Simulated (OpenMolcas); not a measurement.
# Re³⁺ among point charges: CASSCF and CASPT2 levels and susceptibility, part 2 of 2

Aim: the splitting of the states of Re³⁺ in the field of 6 point charges, its lowest levels with spin-orbit coupling and its magnetic susceptibility.

OpenMolcas 26.06; ANO-RCC-VDZP, DKH2, active space 4 electrons in 5 orbitals (5d), orbitals: per spin and parity. Surroundings: 6 point charges of -1.7 e arranged as an octahedron (Oh), 1.8 Å from the ion. Earlier steps stand in the parts before.

### 7 CASPT2: IPEA 0.25, imaginary shift 0.1 (closed shells correlated: 5s 5p)

File a.inp:

```
>>> COPY JOB001 $Project.JobIph
&CASPT2
Multistate=5 1 2 3 4 5
NoMult
Frozen=14 16
IPEA=0.25
Imaginary=0.1
MaxIter=60
WThr=0.0 0.3 0.05
PrWF=0.5
NoMix
>>> COPY JOB002 $Project.JobIph
&CASPT2
Multistate=45 1 2 3 4 5 6 7 8 9 10 11 12 13 14 15 16 17 18 19 20 21 22
23 24 25 26 27 28 29 30 31 32 33 34 35 36 37 38 39 40 41 42 43 44 45
NoMult
Frozen=14 16
IPEA=0.25
Imaginary=0.1
MaxIter=60
WThr=0.0 0.3 0.05
PrWF=0.5
NoMix
>>> COPY JOB003 $Project.JobIph
&CASPT2
Multistate=50 1 2 3 4 5 6 7 8 9 10 11 12 13 14 15 16 17 18 19 20 21 22
23 24 25 26 27 28 29 30 31 32 33 34 35 36 37 38 39 40 41 42 43 44 45 46
47 48 49 50
NoMult
Frozen=14 16
IPEA=0.25
Imaginary=0.1
MaxIter=60
WThr=0.0 0.3 0.05
PrWF=0.5
NoMix
```

Output:

```text
Orbital specifications:
      -----------------------

      Symmetry species                           1   2
                                                ag  au
      Frozen orbitals                           14  16
      Inactive orbitals                          1   3
      Active orbitals                            5   0
      Secondary orbitals                        16  13
      Deleted orbitals                           0   0
      Number of basis functions                 36  32
Type of calculation                        SS-CASPT2
      Fock operator                              state-specific
      IPEA shift                                 0.25
      Real shift                                 0.00
      Imaginary shift                            0.10
      The input orbitals will be transformed to quasi-canonical
Reference energy:      -16683.9006712718
      E2 (Non-variational):      -0.1977786402
      Shift correction:          -0.0000872384
      E2 (Variational):          -0.1978658786
      Total energy:          -16684.0985371503
      Residual norm:              0.0000001508
      Reference weight:           0.96453
      Contributions to the CASPT2 correlation energy
      Active & Virtual Only:         -0.0217880436
      One Inactive Excited:          -0.0897277582
      Two Inactive Excited:          -0.0862628383
Reference energy:      -16683.9006712717
      E2 (Non-variational):      -0.1977532765
      Shift correction:          -0.0000871958
      E2 (Variational):          -0.1978404723
      Total energy:          -16684.0985117441
      Residual norm:              0.0000000611
      Reference weight:           0.96455
      Contributions to the CASPT2 correlation energy
      Active & Virtual Only:         -0.0217879540
      One Inactive Excited:          -0.0897020240
      Two Inactive Excited:          -0.0862632985
::    CASPT2 Root  1     Total energy: -16684.09853715
::    CASPT2 Root  2     Total energy: -16684.09851174
::    CASPT2 Root  3     Total energy: -16683.99363007
::    CASPT2 Root  4     Total energy: -16683.99363005
::    CASPT2 Root  5     Total energy: -16683.99363007
Orbital specifications:
      -----------------------

      Symmetry species                           1   2
                                                ag  au
      Frozen orbitals                           14  16
      Inactive orbitals                          1   3
      Active orbitals                            5   0
      Secondary orbitals                        16  13
      Deleted orbitals                           0   0
      Number of basis functions                 36  32
Type of calculation                        SS-CASPT2
      Fock operator                              state-specific
      IPEA shift                                 0.25
      Real shift                                 0.00
      Imaginary shift                            0.10
      The input orbitals will be transformed to quasi-canonical
Reference energy:      -16683.9201012843
      E2 (Non-variational):      -0.2054395950
      Shift correction:          -0.0001358181
      E2 (Variational):          -0.2055754130
      Total energy:          -16684.1256766973
      Residual norm:              0.0000002541
      Reference weight:           0.96042
      Contributions to the CASPT2 correlation energy
      Active & Virtual Only:         -0.0291881219
      One Inactive Excited:          -0.0868674542
      Two Inactive Excited:          -0.0893840189
Reference energy:      -16683.9201012843
      E2 (Non-variational):      -0.2054189984
      Shift correction:          -0.0001330670
      E2 (Variational):          -0.2055520654
      Total energy:          -16684.1256533497
      Residual norm:              0.0000002348
      Reference weight:           0.96049
      Contributions to the CASPT2 correlation energy
      Active & Virtual Only:         -0.0291652227
      One Inactive Excited:          -0.0868700988
      Two Inactive Excited:          -0.0893836769
::    CASPT2 Root  1     Total energy: -16684.12567670
::    CASPT2 Root  2     Total energy: -16684.12565335
::    CASPT2 Root  3     Total energy: -16684.12565262
::    CASPT2 Root  4     Total energy: -16684.03082061
::    CASPT2 Root  5     Total energy: -16684.03082407
::    CASPT2 Root  6     Total energy: -16684.03440380
::    CASPT2 Root  7     Total energy: -16684.03443102
::    CASPT2 Root  8     Total energy: -16684.03470159
::    CASPT2 Root  9     Total energy: -16684.03108353
::    CASPT2 Root 10     Total energy: -16684.03139005
::    CASPT2 Root 11     Total energy: -16684.03107795
::    CASPT2 Root 12     Total energy: -16684.02284870
::    CASPT2 Root 13     Total energy: -16684.02203069
::    CASPT2 Root 14     Total energy: -16684.01011854
::    CASPT2 Root 15     Total energy: -16684.00987697
::    CASPT2 Root 16     Total energy: -16683.97652672
::    CASPT2 Root 17     Total energy: -16683.97599563
::    CASPT2 Root 18     Total energy: -16683.97599991
::    CASPT2 Root 19     Total energy: -16683.97481459
::    CASPT2 Root 20     Total energy: -16683.97473278
::    CASPT2 Root 21     Total energy: -16683.97473198
::    CASPT2 Root 22     Total energy: -16683.92285750
::    CASPT2 Root 23     Total energy: -16683.92282206
::    CASPT2 Root 24     Total energy: -16683.92198545
::    CASPT2 Root 25     Total energy: -16683.92050865
::    CASPT2 Root 26     Total energy: -16683.92051187
::    CASPT2 Root 27     Total energy: -16683.92051248
::    CASPT2 Root 28     Total energy: -16683.91473123
::    CASPT2 Root 29     Total energy: -16683.91475124
::    CASPT2 Root 30     Total energy: -16683.90152522
Orbital specifications:
      -----------------------

      Symmetry species                           1   2
                                                ag  au
      Frozen orbitals                           14  16
      Inactive orbitals                          1   3
      Active orbitals                            5   0
      Secondary orbitals                        16  13
      Deleted orbitals                           0   0
      Number of basis functions                 36  32
Type of calculation                        SS-CASPT2
      Fock operator                              state-specific
      IPEA shift                                 0.25
      Real shift                                 0.00
      Imaginary shift                            0.10
      The input orbitals will be transformed to quasi-canonical
Reference energy:      -16683.8819302376
      E2 (Non-variational):      -0.2078181048
      Shift correction:          -0.0001346930
      E2 (Variational):          -0.2079527978
      Total energy:          -16684.0898830354
      Residual norm:              0.0000001562
      Reference weight:           0.95973
      Contributions to the CASPT2 correlation energy
      Active & Virtual Only:         -0.0305758568
      One Inactive Excited:          -0.0876122911
      Two Inactive Excited:          -0.0896299568
Reference energy:      -16683.8819302376
      E2 (Non-variational):      -0.2077745962
      Shift correction:          -0.0001345237
      E2 (Variational):          -0.2079091199
      Total energy:          -16684.0898393575
      Residual norm:              0.0000001729
      Reference weight:           0.95976
      Contributions to the CASPT2 correlation energy
      Active & Virtual Only:         -0.0305373426
      One Inactive Excited:          -0.0876060558
      Two Inactive Excited:          -0.0896311977
::    CASPT2 Root  1     Total energy: -16684.08988304
::    CASPT2 Root  2     Total energy: -16684.08983936
::    CASPT2 Root  3     Total energy: -16684.08995297
::    CASPT2 Root  4     Total energy: -16684.08661150
::    CASPT2 Root  5     Total energy: -16684.08663110
::    CASPT2 Root  6     Total energy: -16684.05403315
::    CASPT2 Root  7     Total energy: -16683.99924082
::    CASPT2 Root  8     Total energy: -16683.99953741
::    CASPT2 Root  9     Total energy: -16683.99923965
::    CASPT2 Root 10     Total energy: -16683.99701228
::    CASPT2 Root 11     Total energy: -16683.99126844
::    CASPT2 Root 12     Total energy: -16683.99131601
::    CASPT2 Root 13     Total energy: -16683.99175929
::    CASPT2 Root 14     Total energy: -16683.98993032
::    CASPT2 Root 15     Total energy: -16683.99001724
::    CASPT2 Root 16     Total energy: -16683.94878447
::    CASPT2 Root 17     Total energy: -16683.93834677
::    CASPT2 Root 18     Total energy: -16683.93875324
::    CASPT2 Root 19     Total energy: -16683.93840593
::    CASPT2 Root 20     Total energy: -16683.93498212
::    CASPT2 Root 21     Total energy: -16683.93487662
::    CASPT2 Root 22     Total energy: -16683.93498655
::    CASPT2 Root 23     Total energy: -16683.89237787
::    CASPT2 Root 24     Total energy: -16683.89240840
::    CASPT2 Root 25     Total energy: -16683.89231663
::    CASPT2 Root 26     Total energy: -16683.88929218
::    CASPT2 Root 27     Total energy: -16683.88940185
::    CASPT2 Root 28     Total energy: -16683.88643573
::    CASPT2 Root 29     Total energy: -16683.86720977
::    CASPT2 Root 30     Total energy: -16683.86754196
```

This run: 19 s of run time, 1 thread, shared host.

SS-CASPT2: lowest energy less the reference's lowest, -0.2056 hartree; reference weights 0.942 to 0.966.

States without spin-orbit coupling:

```csv
state,degeneracy,E (cm-1),free-ion L (%)
3T1,3,0,H (38)
5E,2,5956,D (100)
1T2,3,7850,G (51)
1E,2,8568,I (54)
1A1,1,15720,G (44)
3T1,3,20005,H (46)
3T2,3,20735,F (55)
3E,2,20815,H (85)
3A1,1,22565,G (100)
3A2,1,22744,F (100)
3E,2,25385,D (56)
1T2,3,27724,I (60)
1A2,1,28235,I (90)
5T2,3,28977,D (100)
1T1,3,29456,G (43)
1E,2,29780,D (44)
3T1,3,32809,G (30)
3T2,3,33119,D (40)
1A1,1,38820,G (80)
1T1,3,41077,G (53)
1T2,3,41857,F (59)
3T1,3,44577,H (53)
3T2,3,45025,H (59)
3E,2,46292,G (45)
```

With spin-orbit coupling:

```json
{"E (cm-1)": "0", "Degeneracy": "1", "Label": "A1", "2S+1": "3"}
{"E (cm-1)": "3330", "Degeneracy": "3", "Label": "T1", "2S+1": "3"}
{"E (cm-1)": "5890", "Degeneracy": "2", "Label": "E", "2S+1": "3"}
{"E (cm-1)": "6090", "Degeneracy": "3", "Label": "T2", "2S+1": "3"}
{"E (cm-1)": "12670", "Degeneracy": "1", "Label": "A2", "2S+1": "5"}
{"E (cm-1)": "12730", "Degeneracy": "3", "Label": "T2", "2S+1": "5"}
{"E (cm-1)": "13080", "Degeneracy": "2", "Label": "E", "2S+1": "5"}
{"E (cm-1)": "13780", "Degeneracy": "3", "Label": "T1", "2S+1": "5"}
{"E (cm-1)": "13900", "Degeneracy": "1", "Label": "A1", "2S+1": "5"}
{"E (cm-1)": "14260", "Degeneracy": "3", "Label": "T2", "2S+1": "1"}
{"E (cm-1)": "14910", "Degeneracy": "2", "Label": "E", "2S+1": "1"}
{"E (cm-1)": "21480", "Degeneracy": "1", "Label": "A1", "2S+1": "3"}
{"E (cm-1)": "24160", "Degeneracy": "3", "Label": "T1", "2S+1": "3"}
{"E (cm-1)": "25460", "Degeneracy": "3", "Label": "T1", "2S+1": "3"}
{"E (cm-1)": "25690", "Degeneracy": "1", "Label": "A1", "2S+1": "3"}
{"E (cm-1)": "26130", "Degeneracy": "2", "Label": "E", "2S+1": "3"}
{"E (cm-1)": "27280", "Degeneracy": "3", "Label": "T2", "2S+1": "3"}
{"E (cm-1)": "27410", "Degeneracy": "3", "Label": "T1", "2S+1": "3"}
{"E (cm-1)": "27590", "Degeneracy": "3", "Label": "T2", "2S+1": "3"}
{"E (cm-1)": "28240", "Degeneracy": "3", "Label": "T2", "2S+1": "3"}
{"E (cm-1)": "28440", "Degeneracy": "2", "Label": "E", "2S+1": "3"}
{"E (cm-1)": "28590", "Degeneracy": "3", "Label": "T2", "2S+1": "3"}
{"E (cm-1)": "29270", "Degeneracy": "3", "Label": "T1", "2S+1": "3"}
{"E (cm-1)": "29500", "Degeneracy": "1", "Label": "A2", "2S+1": "3"}
```

Powder χT (cm³ K/mol): 0.00 at 2 K, 0.00 at 5 K, 0.01 at 10 K, 0.01 at 20 K, 0.04 at 50 K, 0.07 at 100 K, 0.11 at 150 K, 0.14 at 200 K, 0.18 at 250 K, 0.21 at 300 K.

A ligand-field fit to the states below 45000 cm-1 gives 10Dq = 23158 cm-1, B = 599 cm-1 and C = 2783 cm-1 (C/B = 4.65), with a deviation of 521 cm-1.

### 8 The methods side by side

A. CASSCF
B. SS-CASPT2, IPEA 0.25, imaginary shift 0.1 (closed shells correlated: 5s 5p)

```csv
method,ground state,first state of that spin (cm-1),first gap with spin-orbit (cm-1),χT at 300 K
A,3T1,3E 19940,3188.4,0.23
B,3T1,3T1 20000,3331.9,0.21
```

### 9 Results

The summary covers parts 1 to 2.

| quantity | value |
| --- | --- |
| method | SS-CASPT2, IPEA 0.25, imaginary shift 0.1 (closed shells correlated: 5s 5p) |
| spin-free ground state | 3T1, 3-fold in its orbital part |
| first state of the same spin within the active space | 3T1 at 20000 cm⁻¹ |
| lowest level | 1-fold A1 |
| next level | 3331.9 cm⁻¹ |
| χT at 300 K | 0.21 cm³ K/mol |
| effective moment at 300 K | 1.31 μB |

Cost by method:

```csv
method,time of its own steps,time with the reference
A. CASSCF,38 s,38 s
"B. SS-CASPT2, IPEA 0.25, imaginary shift 0.1, +5s 5p",19 s,57 s
```

Times are of one thread on a shared host.

**Reading.** The spin-free ground state (3T1) comes to 38 % from free-ion H terms and has less than the highest spin computed. χT at 300 K is 0.21, against 1.00 cm³ K/mol for the spin alone, so spin-orbit coupling lowers it. A ligand-field fit to the states below 45000 cm-1 gives 10Dq = 23158 cm-1, B = 599 cm-1 and C = 2783 cm-1 (C/B = 4.65), with a deviation of 521 cm-1. CASPT2 does not keep the components of a term degenerate, and the means are used. The field of point charges can differ much from that of real complexes. With metal d orbitals alone active, the gaps between spin states are rough; where two lie within a few thousand cm-1, their order is open. This is an electrostatic model: the charges have no orbitals.

Timing: of two timed runs behind this, the shorter needed 19 s of wall time and the longer 38 s, on one thread (processor not recorded).
